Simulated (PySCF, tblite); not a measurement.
# C2H3F2NSe, a complex of two parts: infrared bands, interaction energy, NMR shifts, spin-spin couplings and electronic excitations, part 3 of 4

tblite 0.8.0 and PySCF 2.14.0. Atoms count from 0, parts from 1. The steps go on from the part before.

### Step 7. Interaction energy: wB97M-D3(BJ)/def2-SVPD

The job: settings as JSON, then the geometry in Å.

```
{"job": {"kind": "inter", "xc": "wB97M-D3(BJ)", "basis": "def2-SVPD"}, "charge": 0, "multiplicity": 1, "parts": [{"atoms": "0-2", "charge": 0, "multiplicity": 1}, {"atoms": "3-8", "charge": 0, "multiplicity": 1}]}
F     -0.107495     1.315522     1.726956
Se     0.759697     0.111652     0.660390
F     -0.826027    -0.524783     0.061908
C      0.813250    -3.377046    -2.429733
C      1.177144    -2.345365    -1.516105
N      1.486057    -1.518905    -0.786083
H     -0.273945    -3.413701    -2.500838
H      1.233842    -3.164198    -3.412240
H      1.186502    -4.336080    -2.071126
```

Method: wB97M-D3(BJ)/def2-SVPD interaction energy, counterpoise and uncorrected, gas phase.

Standard output:

```text
part 1, own basis, geometry of the cluster
coarse grid: 17936 points
cycle   1  E = -2600.7093830041  dE = -8.916e-01  |g| = 6.571e-01  |ddm| = 1.907e+00
cycle   2  E = -2600.6636047598  dE =  4.578e-02  |g| = 9.064e-01  |ddm| = 1.086e+00
cycle   3  E = -2600.7963648506  dE = -1.328e-01  |g| = 5.607e-02  |ddm| = 5.524e-01
cycle   4  E = -2600.7968839999  dE = -5.191e-04  |g| = 1.586e-02  |ddm| = 6.286e-02
cycle   5  E = -2600.7969359152  dE = -5.192e-05  |g| = 5.449e-03  |ddm| = 1.312e-02
cycle   6  E = -2600.7969431190  dE = -7.204e-06  |g| = 2.492e-03  |ddm| = 6.592e-03
final grid: 36288 points
cycle   7  E = -2600.7968729545  dE =  1.074e-07  |g| = 3.412e-03  |ddm| = 3.829e-03
cycle   8  E = -2600.7968713846  dE =  1.570e-06  |g| = 4.702e-03  |ddm| = 4.464e-03
cycle   9  E = -2600.7968749762  dE = -3.592e-06  |g| = 1.133e-04  |ddm| = 2.560e-03
cycle  10  E = -2600.7968749933  dE = -1.708e-08  |g| = 8.053e-05  |ddm| = 4.208e-04
cycle  11  E = -2600.7968749948  dE = -1.507e-09  |g| = 1.449e-05  |ddm| = 6.943e-05
cycle  12  E = -2600.7968749949  dE = -8.367e-11  |g| = 5.316e-06  |ddm| = 2.121e-05
converged SCF energy = -2600.7968749949

part 2, own basis, geometry of the cluster
coarse grid: 22896 points
cycle   1  E = -132.6284745243  dE =  3.464e-01  |g| = 4.705e-01  |ddm| = 3.128e+00
cycle   2  E = -132.5761323251  dE =  5.234e-02  |g| = 7.377e-01  |ddm| = 1.221e+00
cycle   3  E = -132.6901389158  dE = -1.140e-01  |g| = 3.426e-02  |ddm| = 7.563e-01
cycle   4  E = -132.6904898854  dE = -3.510e-04  |g| = 7.712e-03  |ddm| = 1.100e-01
cycle   5  E = -132.6905104867  dE = -2.060e-05  |g| = 2.332e-03  |ddm| = 2.392e-02
cycle   6  E = -132.6905125161  dE = -2.029e-06  |g| = 5.241e-04  |ddm| = 8.971e-03
final grid: 49528 points
cycle   7  E = -132.6905003925  dE = -8.750e-08  |g| = 4.347e-04  |ddm| = 3.433e-03
cycle   8  E = -132.6905003666  dE =  2.591e-08  |g| = 6.157e-04  |ddm| = 9.097e-04
cycle   9  E = -132.6905004418  dE = -7.523e-08  |g| = 4.998e-05  |ddm| = 6.139e-04
cycle  10  E = -132.6905004426  dE = -7.594e-10  |g| = 2.392e-05  |ddm| = 1.216e-04
converged SCF energy = -132.6905004426

part 1, own basis, relaxed alone
coarse grid: 17936 points
cycle   1  E = -2600.7193380434  dE = -8.502e-01  |g| = 6.387e-01  |ddm| = 1.940e+00
cycle   2  E = -2600.6870419442  dE =  3.230e-02  |g| = 8.423e-01  |ddm| = 1.031e+00
cycle   3  E = -2600.7996853758  dE = -1.126e-01  |g| = 5.714e-02  |ddm| = 5.181e-01
cycle   4  E = -2600.8002266666  dE = -5.413e-04  |g| = 1.449e-02  |ddm| = 6.067e-02
cycle   5  E = -2600.8002724827  dE = -4.582e-05  |g| = 4.695e-03  |ddm| = 1.226e-02
cycle   6  E = -2600.8002784837  dE = -6.001e-06  |g| = 7.069e-04  |ddm| = 5.848e-03
final grid: 36288 points
cycle   7  E = -2600.8002366629  dE = -5.018e-07  |g| = 4.004e-04  |ddm| = 1.755e-03
cycle   8  E = -2600.8002367331  dE = -7.020e-08  |g| = 3.584e-04  |ddm| = 7.104e-04
cycle   9  E = -2600.8002367565  dE = -2.346e-08  |g| = 1.017e-04  |ddm| = 2.765e-04
cycle  10  E = -2600.8002367643  dE = -7.780e-09  |g| = 4.706e-05  |ddm| = 2.295e-04
cycle  11  E = -2600.8002367651  dE = -7.390e-10  |g| = 6.056e-06  |ddm| = 7.944e-05
converged SCF energy = -2600.8002367651

part 2, own basis, relaxed alone
coarse grid: 22896 points
cycle   1  E = -132.6289643647  dE =  3.359e-01  |g| = 4.710e-01  |ddm| = 3.113e+00
cycle   2  E = -132.5772895151  dE =  5.167e-02  |g| = 7.357e-01  |ddm| = 1.222e+00
cycle   3  E = -132.6905747431  dE = -1.133e-01  |g| = 3.391e-02  |ddm| = 7.566e-01
cycle   4  E = -132.6909224611  dE = -3.477e-04  |g| = 7.563e-03  |ddm| = 1.092e-01
cycle   5  E = -132.6909423120  dE = -1.985e-05  |g| = 2.337e-03  |ddm| = 2.387e-02
cycle   6  E = -132.6909443444  dE = -2.032e-06  |g| = 5.484e-04  |ddm| = 8.792e-03
final grid: 49528 points
cycle   7  E = -132.6909355851  dE = -9.500e-08  |g| = 4.408e-04  |ddm| = 2.924e-03
cycle   8  E = -132.6909355664  dE =  1.870e-08  |g| = 5.934e-04  |ddm| = 9.782e-04
cycle   9  E = -132.6909356357  dE = -6.930e-08  |g| = 6.002e-05  |ddm| = 6.163e-04
cycle  10  E = -132.6909356367  dE = -1.007e-09  |g| = 2.562e-05  |ddm| = 1.184e-04
cycle  11  E = -132.6909356369  dE = -2.431e-10  |g| = 2.284e-06  |ddm| = 1.126e-04
converged SCF energy = -132.6909356369

cluster
final grid: 85808 points
cycle   1  E = -2733.4943229810  dE = -3.485e-02  |g| = 8.858e-02  |ddm| = 1.614e+00
cycle   2  E = -2733.4974767199  dE = -3.154e-03  |g| = 7.966e-02  |ddm| = 2.825e-01
cycle   3  E = -2733.4988787709  dE = -1.402e-03  |g| = 2.924e-02  |ddm| = 1.023e-01
cycle   4  E = -2733.4992585228  dE = -3.798e-04  |g| = 1.146e-02  |ddm| = 6.294e-02
cycle   5  E = -2733.4993038819  dE = -4.536e-05  |g| = 4.312e-03  |ddm| = 2.023e-02
cycle   6  E = -2733.4993092106  dE = -5.329e-06  |g| = 1.264e-03  |ddm| = 5.879e-03
cycle   7  E = -2733.4993103090  dE = -1.098e-06  |g| = 3.039e-04  |ddm| = 3.829e-03
cycle   8  E = -2733.4993103689  dE = -5.997e-08  |g| = 1.899e-04  |ddm| = 8.421e-04
cycle   9  E = -2733.4993103794  dE = -1.050e-08  |g| = 6.301e-05  |ddm| = 2.633e-04
cycle  10  E = -2733.4993103810  dE = -1.596e-09  |g| = 2.203e-05  |ddm| = 1.138e-04
cycle  11  E = -2733.4993103813  dE = -2.906e-10  |g| = 6.822e-06  |ddm| = 5.249e-05
converged SCF energy = -2733.4993103813

part 1 in the basis of the cluster
final grid: 85808 points
cycle   1  E = -2600.7979932384  dE = -1.121e-03  |g| = 4.948e-03  |ddm| = 9.009e-01
cycle   2  E = -2600.7980017804  dE = -8.542e-06  |g| = 9.763e-04  |ddm| = 9.205e-02
cycle   3  E = -2600.7980018868  dE = -1.064e-07  |g| = 9.858e-04  |ddm| = 1.227e-02
cycle   4  E = -2600.7980020369  dE = -1.502e-07  |g| = 1.427e-04  |ddm| = 8.680e-04
cycle   5  E = -2600.7980020405  dE = -3.570e-09  |g| = 3.055e-05  |ddm| = 2.426e-04
cycle   6  E = -2600.7980020407  dE = -1.642e-10  |g| = 1.153e-05  |ddm| = 8.621e-05
converged SCF energy = -2600.7980020407

part 2 in the basis of the cluster
final grid: 85808 points
cycle   1  E = -132.6921491420  dE = -1.652e-03  |g| = 8.542e-03  |ddm| = 1.137e+00
cycle   2  E = -132.6921978327  dE = -4.869e-05  |g| = 1.881e-03  |ddm| = 1.421e-01
cycle   3  E = -132.6922000303  dE = -2.198e-06  |g| = 1.696e-03  |ddm| = 1.966e-02
cycle   4  E = -132.6922006340  dE = -6.038e-07  |g| = 2.229e-04  |ddm| = 1.885e-03
cycle   5  E = -132.6922006523  dE = -1.825e-08  |g| = 4.689e-05  |ddm| = 1.155e-03
cycle   6  E = -132.6922006531  dE = -7.603e-10  |g| = 6.744e-06  |ddm| = 2.402e-04
converged SCF energy = -132.6922006531

Interaction energy (kcal/mol)
  counterpoise       -7.200
  uncorrected        -8.978
  dispersion part    -1.485
  deformation         2.371
  binding            -4.829

Decomposition of the uncorrected value (kcal/mol)
  electrostatic     -34.447
  Pauli              51.951
  orbital           -24.997
  dispersion         -1.485

Charge of each part in the cluster: -0.098 0.098
```

Wall time 52 s (1 thread of Arm Neoverse V1, shared host); peak memory 0.64 GiB.

Counterpoise interaction energy: -7.20 kcal/mol.

### Step 8. Counterpoise and decomposition: HF/6-31G*

The job: settings as JSON, then the geometry in Å.

```
{"job": {"kind": "inter", "xc": "HF", "basis": "6-31G*"}, "charge": 0, "multiplicity": 1, "parts": [{"atoms": "0-2", "charge": 0, "multiplicity": 1}, {"atoms": "3-8", "charge": 0, "multiplicity": 1}]}
F     -0.107495     1.315522     1.726956
Se     0.759697     0.111652     0.660390
F     -0.826027    -0.524783     0.061908
C      0.813250    -3.377046    -2.429733
C      1.177144    -2.345365    -1.516105
N      1.486057    -1.518905    -0.786083
H     -0.273945    -3.413701    -2.500838
H      1.233842    -3.164198    -3.412240
H      1.186502    -4.336080    -2.071126
```

Level: HF/6-31G* interaction energy, counterpoise and uncorrected, gas phase.

Standard output:

```text
part 1, own basis, geometry of the cluster
final grid: 36288 points
cycle   1  E = -2598.2410233914  dE = -9.913e-01  |g| = 6.610e-01  |ddm| = 2.004e+00
cycle   2  E = -2598.2953512978  dE = -5.433e-02  |g| = 5.032e-01  |ddm| = 8.860e-01
cycle   3  E = -2598.3354892769  dE = -4.014e-02  |g| = 3.931e-02  |ddm| = 3.061e-01
cycle   4  E = -2598.3362404499  dE = -7.512e-04  |g| = 1.320e-02  |ddm| = 6.006e-02
cycle   5  E = -2598.3363704197  dE = -1.300e-04  |g| = 4.224e-03  |ddm| = 2.814e-02
cycle   6  E = -2598.3363853526  dE = -1.493e-05  |g| = 1.912e-03  |ddm| = 1.020e-02
cycle   7  E = -2598.3363871203  dE = -1.768e-06  |g| = 4.928e-04  |ddm| = 3.525e-03
cycle   8  E = -2598.3363872246  dE = -1.043e-07  |g| = 1.498e-04  |ddm| = 8.622e-04
cycle   9  E = -2598.3363872332  dE = -8.548e-09  |g| = 4.425e-05  |ddm| = 2.199e-04
cycle  10  E = -2598.3363872343  dE = -1.111e-09  |g| = 1.413e-05  |ddm| = 7.669e-05
cycle  11  E = -2598.3363872345  dE = -1.787e-10  |g| = 5.036e-06  |ddm| = 3.222e-05
converged SCF energy = -2598.3363872345

part 2, own basis, geometry of the cluster
final grid: 49528 points
cycle   1  E = -131.8466738847  dE =  4.722e-01  |g| = 4.980e-01  |ddm| = 2.342e+00
cycle   2  E = -131.8831410013  dE = -3.647e-02  |g| = 4.399e-01  |ddm| = 7.953e-01
cycle   3  E = -131.9237729250  dE = -4.063e-02  |g| = 4.727e-02  |ddm| = 3.606e-01
cycle   4  E = -131.9249043287  dE = -1.131e-03  |g| = 1.342e-02  |ddm| = 9.680e-02
cycle   5  E = -131.9249695836  dE = -6.525e-05  |g| = 4.136e-03  |ddm| = 2.328e-02
cycle   6  E = -131.9249772161  dE = -7.633e-06  |g| = 1.239e-03  |ddm| = 8.611e-03
cycle   7  E = -131.9249776570  dE = -4.409e-07  |g| = 2.436e-04  |ddm| = 1.811e-03
cycle   8  E = -131.9249776761  dE = -1.908e-08  |g| = 3.590e-05  |ddm| = 4.132e-04
cycle   9  E = -131.9249776766  dE = -5.404e-10  |g| = 7.599e-06  |ddm| = 8.093e-05
converged SCF energy = -131.9249776766

part 1, own basis, relaxed alone
final grid: 36288 points
cycle   1  E = -2598.2543495833  dE = -9.408e-01  |g| = 6.411e-01  |ddm| = 2.028e+00
cycle   2  E = -2598.3066943704  dE = -5.234e-02  |g| = 4.703e-01  |ddm| = 8.410e-01
cycle   3  E = -2598.3414672747  dE = -3.477e-02  |g| = 3.863e-02  |ddm| = 2.863e-01
cycle   4  E = -2598.3421378809  dE = -6.706e-04  |g| = 1.240e-02  |ddm| = 5.754e-02
cycle   5  E = -2598.3422501797  dE = -1.123e-04  |g| = 3.867e-03  |ddm| = 2.656e-02
cycle   6  E = -2598.3422631522  dE = -1.297e-05  |g| = 1.587e-03  |ddm| = 9.662e-03
cycle   7  E = -2598.3422644630  dE = -1.311e-06  |g| = 3.350e-04  |ddm| = 3.092e-03
cycle   8  E = -2598.3422645221  dE = -5.903e-08  |g| = 6.323e-05  |ddm| = 7.339e-04
cycle   9  E = -2598.3422645244  dE = -2.351e-09  |g| = 1.510e-05  |ddm| = 1.377e-04
cycle  10  E = -2598.3422645246  dE = -1.746e-10  |g| = 5.083e-06  |ddm| = 3.177e-05
converged SCF energy = -2598.3422645246

part 2, own basis, relaxed alone
final grid: 49528 points
cycle   1  E = -131.8476854134  dE =  4.593e-01  |g| = 4.977e-01  |ddm| = 2.339e+00
cycle   2  E = -131.8844572551  dE = -3.677e-02  |g| = 4.374e-01  |ddm| = 7.910e-01
cycle   3  E = -131.9245928308  dE = -4.014e-02  |g| = 4.725e-02  |ddm| = 3.556e-01
cycle   4  E = -131.9257216605  dE = -1.129e-03  |g| = 1.349e-02  |ddm| = 9.590e-02
cycle   5  E = -131.9257871961  dE = -6.554e-05  |g| = 4.130e-03  |ddm| = 2.303e-02
cycle   6  E = -131.9257948318  dE = -7.636e-06  |g| = 1.230e-03  |ddm| = 8.567e-03
cycle   7  E = -131.9257952660  dE = -4.342e-07  |g| = 2.422e-04  |ddm| = 1.799e-03
cycle   8  E = -131.9257952847  dE = -1.867e-08  |g| = 3.534e-05  |ddm| = 4.115e-04
cycle   9  E = -131.9257952852  dE = -4.991e-10  |g| = 6.211e-06  |ddm| = 8.156e-05
converged SCF energy = -131.9257952852

cluster
final grid: 9720 points
cycle   1  E = -2730.2597749689  dE = -2.572e-02  |g| = 8.091e-02  |ddm| = 5.315e-01
cycle   2  E = -2730.2631147109  dE = -3.340e-03  |g| = 4.424e-02  |ddm| = 1.596e-01
cycle   3  E = -2730.2638458292  dE = -7.311e-04  |g| = 2.492e-02  |ddm| = 5.290e-02
cycle   4  E = -2730.2641811024  dE = -3.353e-04  |g| = 5.892e-03  |ddm| = 5.525e-02
cycle   5  E = -2730.2641994220  dE = -1.832e-05  |g| = 2.543e-03  |ddm| = 1.024e-02
cycle   6  E = -2730.2642039132  dE = -4.491e-06  |g| = 9.364e-04  |ddm| = 5.246e-03
cycle   7  E = -2730.2642047294  dE = -8.162e-07  |g| = 4.187e-04  |ddm| = 1.838e-03
cycle   8  E = -2730.2642049683  dE = -2.389e-07  |g| = 1.451e-04  |ddm| = 1.181e-03
cycle   9  E = -2730.2642049999  dE = -3.159e-08  |g| = 5.311e-05  |ddm| = 4.182e-04
cycle  10  E = -2730.2642050036  dE = -3.682e-09  |g| = 1.956e-05  |ddm| = 1.477e-04
cycle  11  E = -2730.2642050039  dE = -3.638e-10  |g| = 7.047e-06  |ddm| = 4.683e-05
converged SCF energy = -2730.2642050039

part 1 in the basis of the cluster
final grid: 9720 points
cycle   1  E = -2598.3382385529  dE = -1.846e-03  |g| = 1.113e-02  |ddm| = 2.559e-01
cycle   2  E = -2598.3382969093  dE = -5.836e-05  |g| = 2.740e-03  |ddm| = 3.648e-02
cycle   3  E = -2598.3383004125  dE = -3.503e-06  |g| = 1.453e-03  |ddm| = 8.473e-03
cycle   4  E = -2598.3383009156  dE = -5.031e-07  |g| = 3.799e-04  |ddm| = 1.371e-03
cycle   5  E = -2598.3383010177  dE = -1.021e-07  |g| = 1.122e-04  |ddm| = 8.431e-04
cycle   6  E = -2598.3383010262  dE = -8.424e-09  |g| = 4.062e-05  |ddm| = 2.186e-04
cycle   7  E = -2598.3383010273  dE = -1.125e-09  |g| = 9.073e-06  |ddm| = 9.874e-05
cycle   8  E = -2598.3383010273  dE = -6.457e-11  |g| = 3.816e-06  |ddm| = 2.002e-05
converged SCF energy = -2598.3383010273

part 2 in the basis of the cluster
final grid: 9720 points
cycle   1  E = -131.9264296879  dE = -1.449e-03  |g| = 1.108e-02  |ddm| = 2.695e-01
cycle   2  E = -131.9265112893  dE = -8.160e-05  |g| = 3.315e-03  |ddm| = 4.285e-02
cycle   3  E = -131.9265181366  dE = -6.847e-06  |g| = 2.020e-03  |ddm| = 1.022e-02
cycle   4  E = -131.9265192094  dE = -1.073e-06  |g| = 3.827e-04  |ddm| = 1.779e-03
cycle   5  E = -131.9265192740  dE = -6.452e-08  |g| = 5.733e-05  |ddm| = 1.138e-03
cycle   6  E = -131.9265192754  dE = -1.421e-09  |g| = 1.862e-05  |ddm| = 1.066e-04
cycle   7  E = -131.9265192756  dE = -2.214e-10  |g| = 6.232e-06  |ddm| = 3.383e-05
converged SCF energy = -131.9265192756

Interaction energy (kcal/mol)
  counterpoise        0.386
  uncorrected        -1.777
  dispersion part     0.000
  deformation         4.201
  binding             4.587

Decomposition of the uncorrected value (kcal/mol)
  electrostatic     -30.573
  Pauli              47.718
  orbital           -18.923
  dispersion          0.000

Charge of each part in the cluster: -0.082 0.082
```

Wall time 3.6 s (1 thread of Arm Neoverse V1, shared host); peak memory 0.41 GiB.

Counterpoise interaction energy: 0.39 kcal/mol.

(Part 3 of 4 ends here.)
